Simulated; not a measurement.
# C2H7AlFN: energies of removing a hydrogen in Python

Aim: energies of removing a hydrogen, for C2H7AlFN, run from a script.

Computed with an electronic-structure code, driven from Python. Level of theory: r2SCAN0/6-31G*.

## 1. Starting point

Bond lengths: C1–C2 1.495 Å, C2–N3 1.432 Å, C2–F4 1.400 Å, C2–Al5 2.026 Å, C1–H6 1.159 Å, C1–H7 1.068 Å, C1–H8 1.131 Å, N3–H9 1.054 Å, N3–H10 1.065 Å, Al5–H11 1.575 Å, Al5–H12 1.605 Å. Angles (14 of 18 angles, heavy atoms first): C1–C2–N3 108.3°, C1–C2–F4 114.4°, C1–C2–Al5 109.2°, N3–C2–F4 107.1°, N3–C2–Al5 110.0°, F4–C2–Al5 107.8°, C2–C1–H6 109.8°, C2–C1–H7 114.2°, C2–C1–H8 108.1°, C2–N3–H9 111.7°, C2–N3–H10 111.4°, C2–Al5–H11 119.0°, C2–Al5–H12 118.4°, H6–C1–H7 109.6°.

The script holds or builds the structure itself.

## 2. The script

File run_bde.py:

```python
import dft
from ase import Atoms


def energy_of(molecule, charge=0, unpaired=0):
    calc = molecule.calculation().basis(gaussian="6-31G*").functional("R2SCAN0")
    if charge:
        calc = calc.charge(charge)
    if unpaired:
        calc = calc.spin("collinear", total=unpaired)
    return calc.run(threads=1, pin="off").report["free_energy_ev"]

def without(molecule, index):
    rest = dft.Crystal.molecule()
    for i, site in enumerate(molecule.cartesian_sites):
        if i != index:
            rest = rest.atom(site.symbol, site.position_ang)
    return rest

atoms = Atoms(["C", "C", "N", "F", "Al", "H", "H", "H", "H", "H", "H", "H"], positions=[
    [-1.1863, 0.1461, 0.6598],
    [0.0976, 0.3484, -0.0792],
    [1.1655, 0.384, 0.8739],
    [0.161, 1.5393, -0.812],
    [0.3714, -1.1881, -1.3714],
    [-1.4036, 1.0681, 1.3276],
    [-1.2152, -0.7412, 1.2535],
    [-2.0323, 0.1763, -0.0897],
    [2.0945, 0.5691, 0.4106],
    [1.0689, 1.2132, 1.5352],
    [-0.701, -1.4401, -2.4977],
    [1.6564, -2.1302, -1.1765],
])
molecule = dft.Crystal.molecule_from_ase(atoms)

whole = energy_of(molecule, 0)
hydrogen = energy_of(dft.Crystal.molecule().atom("H", (0, 0, 0)), 0, 1)
print(f"E(molecule) = {whole:.5f} eV, E(H) = {hydrogen:.5f} eV")
for index in [7, 9, 11]:
    radical = energy_of(without(molecule, index), 0, 1)
    print(f"H{index}: homolysis {23.060548 * (radical + hydrogen - whole):.1f} kcal/mol")
    anion = energy_of(without(molecule, index), -1)
    print(f"H{index}: loss of a proton {23.060548 * (anion - whole):.1f} kcal/mol")
```

## 3. The input behind the calls

The engine receives this input (first run):

```yaml
crystal:
  periodic: [false, false, false]
  atoms:
    - { symbol: C, position_ang: [-1.1863, 0.1461, 0.6598] }
    - { symbol: C, position_ang: [0.0976, 0.3484, -0.0792] }
    - { symbol: "N", position_ang: [1.1655, 0.384, 0.8739] }
    - { symbol: F, position_ang: [0.161, 1.5393, -0.812] }
    - { symbol: Al, position_ang: [0.3714, -1.1881, -1.3714] }
    - { symbol: H, position_ang: [-1.4036, 1.0681, 1.3276] }
    - { symbol: H, position_ang: [-1.2152, -0.7412, 1.2535] }
    - { symbol: H, position_ang: [-2.0323, 0.1763, -0.0897] }
    - { symbol: H, position_ang: [2.0945, 0.5691, 0.4106] }
    - { symbol: H, position_ang: [1.0689, 1.2132, 1.5352] }
    - { symbol: H, position_ang: [-0.701, -1.4401, -2.4977] }
    - { symbol: H, position_ang: [1.6564, -2.1302, -1.1765] }
basis:
  gaussian:
    orbitals: "6-31G*"
hamiltonian:
  xc: r2scan0
```

## 4. The run

Started as:

```bash
python run_bde.py
```

Output:

```text
E(molecule) = -12985.31516 eV, E(H) = -13.55743 eV
H7: homolysis 109.1 kcal/mol
H7: loss of a proton 421.4 kcal/mol
H9: homolysis 100.3 kcal/mol
H9: loss of a proton 406.9 kcal/mol
H11: homolysis 83.2 kcal/mol
H11: loss of a proton 390.1 kcal/mol
```

Wall time 1.9 min (1 thread of Arm Neoverse N1, shared host); peak memory 0.37 GiB.

## 5. Inputs of later runs

The engine's inputs for some of the other runs:

Run 2, against run 1:

```diff
@@ -4,12 +4 @@
-    - { symbol: C, position_ang: [-1.1863, 0.1461, 0.6598] }
-    - { symbol: C, position_ang: [0.0976, 0.3484, -0.0792] }
-    - { symbol: "N", position_ang: [1.1655, 0.384, 0.8739] }
-    - { symbol: F, position_ang: [0.161, 1.5393, -0.812] }
-    - { symbol: Al, position_ang: [0.3714, -1.1881, -1.3714] }
-    - { symbol: H, position_ang: [-1.4036, 1.0681, 1.3276] }
-    - { symbol: H, position_ang: [-1.2152, -0.7412, 1.2535] }
-    - { symbol: H, position_ang: [-2.0323, 0.1763, -0.0897] }
-    - { symbol: H, position_ang: [2.0945, 0.5691, 0.4106] }
-    - { symbol: H, position_ang: [1.0689, 1.2132, 1.5352] }
-    - { symbol: H, position_ang: [-0.701, -1.4401, -2.4977] }
-    - { symbol: H, position_ang: [1.6564, -2.1302, -1.1765] }
+    - { symbol: H, position_ang: [0.0, 0.0, 0.0] }
@@ -20,0 +10,3 @@
+magnetization:
+  spin_polarized: true
+  initial_magnetization: 1.0
```

Run 3, against run 1:

```diff
@@ -11 +10,0 @@
-    - { symbol: H, position_ang: [-2.0323, 0.1763, -0.0897] }
@@ -20,0 +20,3 @@
+magnetization:
+  spin_polarized: true
+  initial_magnetization: 1.0
```

Run 6, against run 1:

```diff
@@ -13 +12,0 @@
-    - { symbol: H, position_ang: [1.0689, 1.2132, 1.5352] }
@@ -20,0 +20 @@
+total_charge: -1.0
```

## 6. What the script built

Run 8 starts from these 11 atoms:

```xyz
11

C    -1.186    0.146    0.660
C     0.098    0.348   -0.079
N     1.165    0.384    0.874
F     0.161    1.539   -0.812
Al    0.371   -1.188   -1.371
H    -1.404    1.068    1.328
H    -1.215   -0.741    1.254
H    -2.032    0.176   -0.090
H     2.095    0.569    0.411
H     1.069    1.213    1.535
H    -0.701   -1.440   -2.498
```

## 7. What each run gave

The 8 runs, in the order started:

```tsv
run	system	unpaired or total moment	energy (eV)	<S²>	SCF cycles	CPU time (s)
1	C2H7AlFN	not set	-12985.3152	0.00	18	12
2	H	1	-13.5574	0.75	8	0.47
3	C2H6AlFN	1	-12967.0249	0.76	20	20
4	C2H6AlFN, charge -1	not set	-12967.0420	0.00	22	12
5	C2H6AlFN	1	-12967.4072	0.76	26	24
6	C2H6AlFN, charge -1	not set	-12967.6697	0.00	23	13
7	C2H6AlFN	1	-12968.1500	0.75	22	22
8	C2H6AlFN, charge -1	not set	-12968.3990	0.00	20	12
```

Totals carry meaning only in balanced differences at one level of theory.

## 8. Summary of results

```
                                              quantity                                value
weakest bond to hydrogen among those tried (homolysis)  H11 (counted from 0), 83.2 kcal/mol
            easiest loss of a proton among those tried                  H11, 390.1 kcal/mol
                                         runs compared                                    8
```

In words: The fragments aren't relaxed and zero-point energy is left out, so these aren't bond dissociation enthalpies. Losing a bare proton in the gas phase costs far more than homolysis, as charges must be parted. The dearest, run 5, took some 50 times as long as run 2. Caveats:
- The geometry is a force-field or estimated start, not a minimum of this method, and the basis set is short of its limit. All parts are taken at fixed geometry, without zero-point energy.
- Anions want diffuse functions, which this basis lacks.
